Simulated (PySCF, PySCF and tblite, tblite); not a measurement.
# C₃H₈O₄Si₂: conformers and averaged spectra, part 2 of 2

PySCF and tblite. Atoms count from 0. The steps go on from the part before.

## 5. Averages: properties at PBE0/pcSseg-1

What the job is given:

```
{"job": {"study": "conf", "smiles": "CC(=O)O[C@@H]1O[SiH2]O[SiH2]1", "search": {"seed": 6663, "n_embed": 150, "ff_keep": 22, "window": 5.0, "nmax": 6, "temps": [100, 180, 273.15, 298.15, 800], "t_ref": 298.15, "order": 0.002, "w0": 200.0}, "level": {"nmr": {"xc": "PBE0", "basis": "pcSseg-1"}}, "kind": "conf"}, "charge": 0, "multiplicity": 1}
C      2.840625    -0.331943    -0.339508
C      1.376731    -0.012018    -0.221100
O      0.690634     0.415690    -1.116053
O      0.909309    -0.258658     0.999218
C     -0.505002    -0.149973     1.147730
O     -1.115143    -1.221349     0.491893
Si    -2.111932    -0.894942    -0.764271
O     -2.273841     0.739247    -0.618101
Si    -1.295732     1.478786     0.441185
H      2.946033    -1.395100    -0.549469
H      3.344562    -0.114270     0.597388
H      3.275930     0.234067    -1.157581
H     -0.649380    -0.287324     2.224698
H     -3.402307    -1.477648    -0.449094
H     -1.492028    -1.181352    -2.042371
H     -2.129634     2.018344     1.515304
H     -0.415822     2.450474    -0.169779
```

The program printed:

```text
conformer  sym    E(xTB)   E(DFT)   G(298.15 K)  weight  dipole/D
    1     C1      0.000    1.170    1.157   0.1242    2.467
    2     C1      2.001    0.000    0.000   0.8758    2.158

mean shielding (ppm) by class
class atoms           100 K      180 K   273.15 K   298.15 K      800 K
  0 C  0            163.132    163.156    163.215    163.232    163.423
  1 C  1              6.864      6.813      6.687      6.651      6.246
  2 O  2           -110.725   -109.594   -106.813   -106.019    -97.062
  3 O  3             81.399     81.148     80.532     80.357     78.373
  4 C  4             91.208     91.132     90.946     90.893     90.292
  5 O  5            241.235    242.006    243.904    244.445    250.555
  6 Si 6            358.915    359.173    359.809     359.99    362.037
  7 O  7            292.436     291.38    288.783    288.042    279.678
  8 Si 8            379.492    380.184    381.883    382.369    387.842
  9 H  9,10,11       29.525     29.524     29.522     29.521     29.513
 10 H  12            26.107     26.106     26.104     26.103     26.096
 11 H  13            26.754     26.752     26.748     26.746     26.733
 12 H  14            26.639     26.638     26.637     26.637     26.633
 13 H  15            26.916     26.911       26.9     26.897      26.86
 14 H  16            26.617     26.626     26.647     26.653      26.72
```

Wall time 79 s (1 thread of Arm Neoverse V1, shared host). This counts the runs that the step sums up.

The search (ETKDG and KDG, MMFF94s, GFN2-xTB) embedded 150 structures, kept 2 distinct ones after the force field and 2 after xTB; 2 were carried on (window 5.0 kcal/mol at the search's own energies). Energies: PBE0/pcSseg-1 with D3(BJ).

Conformer by conformer (298 K):

| no. | group | mirror pair | ΔE xTB | ΔE DFT | ΔG | weight (%) | μ (D) | O2–C1–O3–C4 (°) | C1–O3–C4–Si8 (°) | A, B, C (GHz) |
| --- | --- | --- | --- | --- | --- | --- | --- | --- | --- | --- |
| 1 | C1 | no | 0.00 | 1.17 | 1.16 | 12.4 | 2.47 | -2 | 32 | 2.81, 0.82, 0.67 |
| 2 | C1 | no | 2.00 | 0.00 | 0.00 | 87.6 | 2.16 | 8 | -49 | 2.15, 0.96, 0.88 |

Energies in kcal/mol. ΔG holds xTB vibrations and rotation, symmetry numbers and mirror pairs.

Weights (%) by temperature:

| no. | 100 K | 180 K | 273 K | 298 K | 800 K |
| --- | --- | --- | --- | --- | --- |
| 2 | 99.8 | 96.9 | 89.7 | 87.6 | 64.2 |
| 1 | 0.2 | 3.1 | 10.3 | 12.4 | 35.8 |

Other ways of weighting, at the same temperature:

| scheme | 2 | 1 | mean μ (D) |
| --- | --- | --- | --- |
| DFT free energy | 88 | 12 | 2.20 |
| DFT energy, symmetry counted | 88 | 12 | 2.20 |
| DFT energy alone | 88 | 12 | 2.20 |
| xTB energy, symmetry counted | 3 | 97 | 2.46 |
| xTB free energy | 3 | 97 | 2.46 |
| lowest conformer only | 100 | 0 | 2.16 |
| equal weights | 50 | 50 | 2.31 |
| conformers found from three starts alone | 0 | 100 | 2.47 |

Shifts against references run at the same level (¹⁷O H2O 336.1, ¹³C TMS 186.9, ¹H TMS 31.72, ²⁹Si TMS 349.2 ppm of shielding), by class of atoms, at 298 K:

| atoms | environment | no. 2 | no. 1 | average |
| --- | --- | --- | --- | --- |
| C1 | ester carbonyl carbon | 180.1 | 181.8 | 180.3 |
| C4 | sp3 carbon bearing two oxygens | 95.7 | 98.3 | 96.0 |
| C0 | methyl carbon α to a carbonyl | 23.8 | 23.0 | 23.7 |
| H12 | hydrogen on an sp3 carbon bearing two oxygens | 5.61 | 5.64 | 5.61 |
| H14 | hydrogen on a silicon bonded to 2 O, in a 5-membered ring | 5.08 | 5.09 | 5.08 |
| H16 | hydrogen on a silicon bonded to C, O, in a 5-membered ring | 5.10 | 4.81 | 5.06 |
| H13 | hydrogen on a silicon bonded to 2 O, in a 5-membered ring | 4.96 | 5.02 | 4.97 |
| H15 | hydrogen on a silicon bonded to C, O, in a 5-membered ring | 4.80 | 4.96 | 4.82 |
| H9, H10, H11 | hydrogen on a methyl carbon α to a carbonyl | 2.19 | 2.23 | 2.20 |
| O2 | ester carbonyl oxygen | 446.9 | 408.5 | 442.1 |
| O3 | ester alkoxy oxygen | 254.7 | 263.2 | 255.7 |
| O5 | oxygen bonded to C, Si, in a 5-membered ring | 94.9 | 68.7 | 91.6 |
| O7 | oxygen bonded to 2 Si, in a 5-membered ring | 43.6 | 79.4 | 48.0 |
| Si6 | silicon bonded to 2 O, 2 H, in a 5-membered ring | -9.7 | -18.5 | -10.8 |
| Si8 | silicon bonded to C, O, 2 H, in a 5-membered ring | -30.3 | -53.7 | -33.2 |

Effective distances for nuclear Overhauser effects, ⟨r⁻⁶⟩^(−1/6) over all pairs of two classes (Å): H15···H16 2.45; H13···H14 2.50; H12···H15 2.84; H12···H16 3.66; H12···H13 3.95; H14···H16 4.17.

## 6. Shieldings, conformer 1: LDA/pcSseg-1 in benzene

What the job is given:

```
{"job": {"xc": "LDA", "basis": "pcSseg-1", "solvent": "benzene", "kind": "nmr", "pop": false}, "charge": 0, "multiplicity": 1}
C      3.077768    -0.039284     0.049791
C      1.636546     0.198648     0.389518
O      1.213718     1.256489     0.823026
O      0.867179    -0.837799     0.171191
C     -0.504982    -0.632447     0.530234
O     -1.306427    -1.452640    -0.238444
Si    -2.726834    -0.792286    -0.734841
O     -2.521227     0.764465    -0.306445
Si    -1.042589     1.214471     0.291414
H      3.292397    -1.103117     0.045269
H      3.713156     0.484826     0.758151
H      3.266923     0.366534    -0.942806
H     -0.579479    -0.954224     1.581409
H     -3.826125    -1.310867     0.060856
H     -2.784414    -0.919621    -2.178305
H     -1.298818     1.840790     1.572100
H     -0.483791     1.928091    -0.846376
```

The program printed:

```text
coarse grid: 15816 points
cycle   1  E = -993.1272013435  dE =  1.623e+00  |g| = 1.429e+00  |ddm| = 3.961e+00
cycle   2  E = -991.5876401383  dE =  1.540e+00  |g| = 3.129e+00  |ddm| = 4.118e+00
cycle   3  E = -993.4265345484  dE = -1.839e+00  |g| = 5.285e-01  |ddm| = 3.474e+00
cycle   4  E = -993.4693374689  dE = -4.280e-02  |g| = 2.660e-01  |ddm| = 5.187e-01
cycle   5  E = -993.4798094011  dE = -1.047e-02  |g| = 1.057e-01  |ddm| = 2.258e-01
cycle   6  E = -993.4818945598  dE = -2.085e-03  |g| = 2.924e-02  |ddm| = 9.017e-02
cycle   7  E = -993.4820150774  dE = -1.205e-04  |g| = 1.236e-02  |ddm| = 2.592e-02
cycle   8  E = -993.4820457486  dE = -3.067e-05  |g| = 1.486e-03  |ddm| = 9.692e-03
cycle   9  E = -993.4820461160  dE = -3.674e-07  |g| = 7.178e-04  |ddm| = 1.735e-03
final grid: 145288 points
cycle  10  E = -993.5757114414  dE = -4.094e-05  |g| = 4.488e-03  |ddm| = 2.228e-02
cycle  11  E = -993.5757017317  dE =  9.710e-06  |g| = 8.470e-03  |ddm| = 9.208e-03
cycle  12  E = -993.5757150521  dE = -1.332e-05  |g| = 1.825e-03  |ddm| = 6.134e-03
cycle  13  E = -993.5757156375  dE = -5.854e-07  |g| = 5.294e-04  |ddm| = 1.504e-03
cycle  14  E = -993.5757156815  dE = -4.406e-08  |g| = 2.472e-04  |ddm| = 5.072e-04
cycle  15  E = -993.5757156923  dE = -1.072e-08  |g| = 4.160e-05  |ddm| = 1.705e-04
cycle  16  E = -993.5757156926  dE = -3.276e-10  |g| = 1.119e-05  |ddm| = 4.059e-05
converged SCF energy = -993.5757156926

GIAO shielding tensors (ppm)
atom      isotropic    diamagn.    paramagn.     s11        s22        s33       span
  0 C      160.800     249.868     -89.068    141.935    146.600    193.866     51.932
  1 C        0.337     256.363    -256.026    -81.521     12.874     69.656    151.177
  2 O      -76.512     407.695    -484.207   -307.064   -183.713    261.242    568.305
  3 O       52.647     404.392    -351.745   -107.436    103.252    162.127    269.563
  4 C       77.883     252.660    -174.777     54.502     77.851    101.296     46.794
  5 O      254.899     398.276    -143.377    198.547    232.046    334.102    135.554
  6 Si     325.180     883.379    -558.199    306.733    312.760    356.049     49.315
  7 O      242.515     400.172    -157.656    178.788    235.296    313.462    134.675
  8 Si     370.116     881.651    -511.535    349.154    374.367    386.827     37.673
  9 H       29.075      28.161       0.914     24.579     28.619     34.028      9.448
 10 H       29.046      26.393       2.653     25.101     27.359     34.679      9.577
 11 H       28.783      27.789       0.995     25.724     26.690     33.936      8.212
 12 H       25.148      31.455      -6.308     20.854     26.020     28.570      7.716
 13 H       25.680      28.269      -2.589     22.042     22.777     32.221     10.180
 14 H       25.600      29.278      -3.678     22.122     22.893     31.786      9.664
 15 H       25.901      29.767      -3.866     21.562     24.906     31.234      9.672
 16 H       26.026      31.034      -5.008     20.830     26.879     30.369      9.539
```

It took 18 s on 1 thread of Arm Neoverse V1, shared host; peak memory 0.86 GiB.

Key values: HOMO -6.44 eV, LUMO -1.70 eV; dipole 2.73 D.

## 7. Single-point energy, conformer 1: HF/def2-SVP in benzene

Changed since step 6:

```diff
@@ -1,2 +1,2 @@
-{"job": {"xc": "LDA", "basis": "pcSseg-1", "solvent": "benzene", "kind": "nmr", "pop": false}, "charge": 0, "multiplicity": 1}
+{"job": {"xc": "HF", "basis": "def2-SVP", "solvent": "benzene", "kind": "sp"}, "charge": 0, "multiplicity": 1}
 C      3.077768    -0.039284     0.049791
```

The program printed:

```text
final grid: 145288 points
cycle   1  E = -994.9349012269  dE =  2.195e+00  |g| = 1.080e+00  |ddm| = 4.201e+00
cycle   2  E = -995.1164323608  dE = -1.815e-01  |g| = 6.673e-01  |ddm| = 1.314e+00
cycle   3  E = -995.1995886875  dE = -8.316e-02  |g| = 8.970e-02  |ddm| = 5.533e-01
cycle   4  E = -995.2021525682  dE = -2.564e-03  |g| = 3.482e-02  |ddm| = 1.451e-01
cycle   5  E = -995.2024419666  dE = -2.894e-04  |g| = 7.843e-03  |ddm| = 4.141e-02
cycle   6  E = -995.2024711011  dE = -2.913e-05  |g| = 3.441e-03  |ddm| = 1.423e-02
cycle   7  E = -995.2024777605  dE = -6.659e-06  |g| = 1.160e-03  |ddm| = 7.521e-03
cycle   8  E = -995.2024788048  dE = -1.044e-06  |g| = 4.746e-04  |ddm| = 2.769e-03
cycle   9  E = -995.2024789473  dE = -1.425e-07  |g| = 1.584e-04  |ddm| = 1.081e-03
cycle  10  E = -995.2024789618  dE = -1.450e-08  |g| = 4.770e-05  |ddm| = 3.523e-04
cycle  11  E = -995.2024789629  dE = -1.173e-09  |g| = 1.305e-05  |ddm| = 1.005e-04
cycle  12  E = -995.2024789630  dE = -1.062e-10  |g| = 4.189e-06  |ddm| = 2.922e-05
converged SCF energy = -995.2024789630
```

Wall time 6 s (1 thread of Arm Neoverse V1, shared host); peak memory 0.56 GiB.

In short: HOMO -11.24 eV, LUMO 4.11 eV; dipole 2.87 D.

## 8. Shieldings, conformer 2: LDA/pcSseg-1 in benzene

What the job is given:

```
{"job": {"xc": "LDA", "basis": "pcSseg-1", "solvent": "benzene", "kind": "nmr", "pop": false}, "charge": 0, "multiplicity": 1}
C      2.840625    -0.331943    -0.339508
C      1.376731    -0.012018    -0.221100
O      0.690634     0.415690    -1.116053
O      0.909309    -0.258658     0.999218
C     -0.505002    -0.149973     1.147730
O     -1.115143    -1.221349     0.491893
Si    -2.111932    -0.894942    -0.764271
O     -2.273841     0.739247    -0.618101
Si    -1.295732     1.478786     0.441185
H      2.946033    -1.395100    -0.549469
H      3.344562    -0.114270     0.597388
H      3.275930     0.234067    -1.157581
H     -0.649380    -0.287324     2.224698
H     -3.402307    -1.477648    -0.449094
H     -1.492028    -1.181352    -2.042371
H     -2.129634     2.018344     1.515304
H     -0.415822     2.450474    -0.169779
```

The program printed:

```text
coarse grid: 15816 points
cycle   1  E = -993.1200091108  dE =  1.582e+00  |g| = 1.438e+00  |ddm| = 3.942e+00
cycle   2  E = -991.5011995446  dE =  1.619e+00  |g| = 3.189e+00  |ddm| = 4.129e+00
cycle   3  E = -993.4206414004  dE = -1.919e+00  |g| = 5.508e-01  |ddm| = 3.480e+00
cycle   4  E = -993.4685610613  dE = -4.792e-02  |g| = 2.684e-01  |ddm| = 5.247e-01
cycle   5  E = -993.4793530597  dE = -1.079e-02  |g| = 9.901e-02  |ddm| = 2.205e-01
cycle   6  E = -993.4812051087  dE = -1.852e-03  |g| = 2.685e-02  |ddm| = 8.656e-02
cycle   7  E = -993.4813106881  dE = -1.056e-04  |g| = 1.151e-02  |ddm| = 2.387e-02
cycle   8  E = -993.4813361284  dE = -2.544e-05  |g| = 1.753e-03  |ddm| = 8.761e-03
cycle   9  E = -993.4813366949  dE = -5.664e-07  |g| = 7.000e-04  |ddm| = 1.983e-03
final grid: 145288 points
cycle  10  E = -993.5751631724  dE = -4.586e-05  |g| = 4.429e-03  |ddm| = 2.426e-02
cycle  11  E = -993.5751516513  dE =  1.152e-05  |g| = 9.033e-03  |ddm| = 8.901e-03
cycle  12  E = -993.5751661999  dE = -1.455e-05  |g| = 2.299e-03  |ddm| = 6.516e-03
cycle  13  E = -993.5751672261  dE = -1.026e-06  |g| = 3.741e-04  |ddm| = 1.768e-03
cycle  14  E = -993.5751672503  dE = -2.418e-08  |g| = 1.985e-04  |ddm| = 4.359e-04
cycle  15  E = -993.5751672573  dE = -7.030e-09  |g| = 4.477e-05  |ddm| = 1.704e-04
cycle  16  E = -993.5751672576  dE = -3.274e-10  |g| = 1.389e-05  |ddm| = 3.982e-05
converged SCF energy = -993.5751672576

GIAO shielding tensors (ppm)
atom      isotropic    diamagn.    paramagn.     s11        s22        s33       span
  0 C      159.737     250.712     -90.975    137.418    147.377    194.417     57.000
  1 C        0.276     255.720    -255.443    -91.825     28.438     64.216    156.040
  2 O     -112.790     407.796    -520.587   -400.361   -213.899    275.890    676.251
  3 O       61.385     404.936    -343.551   -105.754     91.039    198.869    304.624
  4 C       81.060     250.113    -169.053     52.116     84.312    106.751     54.635
  5 O      223.412     400.018    -176.607    127.085    212.574    330.577    203.492
  6 Si     313.733     883.026    -569.293    294.262    298.664    348.274     54.012
  7 O      281.318     397.025    -115.707    224.545    258.194    361.214    136.668
  8 Si     343.841     882.302    -538.462    295.805    324.609    411.108    115.304
  9 H       28.757      27.875       0.882     25.517     27.041     33.712      8.196
 10 H       28.958      28.159       0.799     24.770     28.380     33.723      8.953
 11 H       29.249      27.695       1.554     25.122     27.708     34.916      9.794
 12 H       25.238      30.541      -5.303     21.094     24.851     29.769      8.675
 13 H       25.763      28.407      -2.645     21.885     22.736     32.667     10.783
 14 H       25.625      30.420      -4.795     21.989     23.684     31.202      9.214
 15 H       26.037      29.210      -3.173     22.288     23.643     32.179      9.891
 16 H       25.676      30.218      -4.542     22.084     25.264     29.680      7.596
```

It took 19 s on 1 thread of Arm Neoverse V1, shared host; peak memory 0.88 GiB.

Key values: HOMO -6.76 eV, LUMO -1.45 eV; dipole 2.42 D.

## 9. Single-point energy, conformer 2: HF/def2-SVP in benzene

Changed since step 8:

```diff
@@ -1,2 +1,2 @@
-{"job": {"xc": "LDA", "basis": "pcSseg-1", "solvent": "benzene", "kind": "nmr", "pop": false}, "charge": 0, "multiplicity": 1}
+{"job": {"xc": "HF", "basis": "def2-SVP", "solvent": "benzene", "kind": "sp"}, "charge": 0, "multiplicity": 1}
 C      2.840625    -0.331943    -0.339508
```

The program printed:

```text
final grid: 145288 points
cycle   1  E = -994.9370231136  dE =  2.100e+00  |g| = 1.080e+00  |ddm| = 4.196e+00
cycle   2  E = -995.1176548120  dE = -1.806e-01  |g| = 6.787e-01  |ddm| = 1.324e+00
cycle   3  E = -995.2034798400  dE = -8.583e-02  |g| = 9.309e-02  |ddm| = 5.721e-01
cycle   4  E = -995.2061889981  dE = -2.709e-03  |g| = 3.899e-02  |ddm| = 1.415e-01
cycle   5  E = -995.2065517928  dE = -3.628e-04  |g| = 8.149e-03  |ddm| = 4.689e-02
cycle   6  E = -995.2065885069  dE = -3.671e-05  |g| = 3.830e-03  |ddm| = 1.637e-02
cycle   7  E = -995.2065972083  dE = -8.701e-06  |g| = 1.386e-03  |ddm| = 8.725e-03
cycle   8  E = -995.2065985598  dE = -1.352e-06  |g| = 5.198e-04  |ddm| = 3.283e-03
cycle   9  E = -995.2065987182  dE = -1.584e-07  |g| = 1.608e-04  |ddm| = 1.182e-03
cycle  10  E = -995.2065987313  dE = -1.301e-08  |g| = 4.534e-05  |ddm| = 3.282e-04
cycle  11  E = -995.2065987322  dE = -9.495e-10  |g| = 1.218e-05  |ddm| = 8.981e-05
converged SCF energy = -995.2065987322
```

Run time: 5.8 s. Hardware: 1 thread of Arm Neoverse V1, shared host; peak memory 0.6 GiB.

In short: HOMO -11.52 eV, LUMO 4.14 eV; dipole 2.65 D.

## 10. Averages: properties at LDA/pcSseg-1 in benzene

Changed since step 5:

```diff
@@ -1,2 +1,2 @@
-{"job": {"study": "conf", "smiles": "CC(=O)O[C@@H]1O[SiH2]O[SiH2]1", "search": {"seed": 6663, "n_embed": 150, "ff_keep": 22, "window": 5.0, "nmax": 6, "temps": [100, 180, 273.15, 298.15, 800], "t_ref": 298.15, "order": 0.002, "w0": 200.0}, "level": {"nmr": {"xc": "PBE0", "basis": "pcSseg-1"}}, "kind": "conf"}, "charge": 0, "multiplicity": 1}
+{"job": {"study": "conf", "smiles": "CC(=O)O[C@@H]1O[SiH2]O[SiH2]1", "search": {"seed": 6663, "n_embed": 150, "ff_keep": 22, "window": 5.0, "nmax": 6, "temps": [100, 180, 273.15, 298.15, 800], "t_ref": 298.15, "order": 0.002, "w0": 200.0}, "level": {"nmr": {"xc": "LDA", "basis": "pcSseg-1", "solvent": "benzene"}, "sp": {"xc": "HF", "basis": "def2-SVP", "solvent": "benzene"}, "change": "LDA/pcSseg-1; solvent benzene; energies HF/def2-SVP", "top": 4}, "kind": "conf"}, "charge": 0, "multiplicity": 1}
 C      2.840625    -0.331943    -0.339508
```

The program printed:

```text
conformer  sym    E(xTB)   E(DFT)   G(298.15 K)  weight  dipole/D
    1     C1      0.000    2.494    2.481   0.0149    2.873
    2     C1      2.001    0.000    0.000   0.9850    2.653

mean shielding (ppm) by class
class atoms           100 K      180 K   273.15 K   298.15 K      800 K
  0 C  0            159.737    159.738    159.748    159.753    159.944
  1 C  1              0.276      0.276      0.277      0.277      0.288
  2 O  2            -112.79   -112.762   -112.428   -112.248   -105.719
  3 O  3             61.385     61.378     61.297     61.254     59.682
  4 C  4              81.06     81.057     81.028     81.012     80.441
  5 O  5            223.412    223.436    223.726    223.882    229.549
  6 Si 6            313.733    313.742    313.848    313.905    315.964
  7 O  7            281.318    281.287    280.931    280.737    273.755
  8 Si 8            343.841    343.861    344.103    344.234    348.962
  9 H  9,10,11       28.988     28.988     28.988     28.988     28.984
 10 H  12            25.238     25.238     25.237     25.237     25.221
 11 H  13            25.762     25.762     25.762     25.761     25.746
 12 H  14            25.625     25.625     25.625     25.625      25.62
 13 H  15            26.037     26.037     26.035     26.035      26.01
 14 H  16            25.676     25.676     25.679     25.681     25.744
```

It took 49 s on 1 thread of Arm Neoverse V1, shared host. This counts the runs that the step sums up.

Against the first level, at 298 K (shieldings, ppm; largest changes first):

| atoms | PBE0/pcSseg-1 | LDA/pcSseg-1 in benzene | change |
| --- | --- | --- | --- |
| Si6 | 360.0 | 313.9 | -46.1 |
| Si8 | 382.4 | 344.2 | -38.1 |
| O5 | 244.4 | 223.9 | -20.6 |
| O3 | 80.4 | 61.3 | -19.1 |
| C4 | 90.9 | 81.0 | -9.9 |
| O7 | 288.0 | 280.7 | -7.3 |
| C1 | 6.7 | 0.3 | -6.4 |
| O2 | -106.0 | -112.2 | -6.2 |
| C0 | 163.2 | 159.8 | -3.5 |
| H14 | 26.64 | 25.62 | -1.01 |

Weights: from PBE0/pcSseg-1 energies 1: 12 %, 2: 88 %; from HF/def2-SVP in benzene energies 1: 1 %, 2: 99 % (with a dispersion term where the level has one and the same thermal terms, so they don't follow from the SCF energies alone). Times: 79 s and 49 s.

## 11. Summary of results

The summary covers parts 1 to 2.

| quantity | value |
| --- | --- |
| conformers | 2; the first in weight is no. 2 (C1), 88 % at 298 K |
| root-mean-square dipole | 2.20 D |
| averaged ¹³C shifts (PBE0/pcSseg-1) | 180.3, 96.0, 23.7 ppm |
| averaged ¹H shifts (PBE0/pcSseg-1) | 5.61, 5.08, 5.06, 4.97, 4.82, 2.20 ppm |
| averaged ²⁹Si shifts (PBE0/pcSseg-1) | -10.8, -33.2 ppm |

In words: At 298 K conformer 2 holds 88 % of the ensemble (100 % at 100 K, 64 % at 800 K). xTB puts no. 1 lowest, DFT no. 2. Among conformers over 5 %, H16 differs by 0.29 ppm, while the average moves by 0.10 ppm from 100 to 800 K. Between PBE0/pcSseg-1 and LDA/pcSseg-1 in benzene, Si6 changes most, by 46.1 ppm of raw shielding; the energies behind both averages, dispersion terms included where typed, rank the same conformer first.
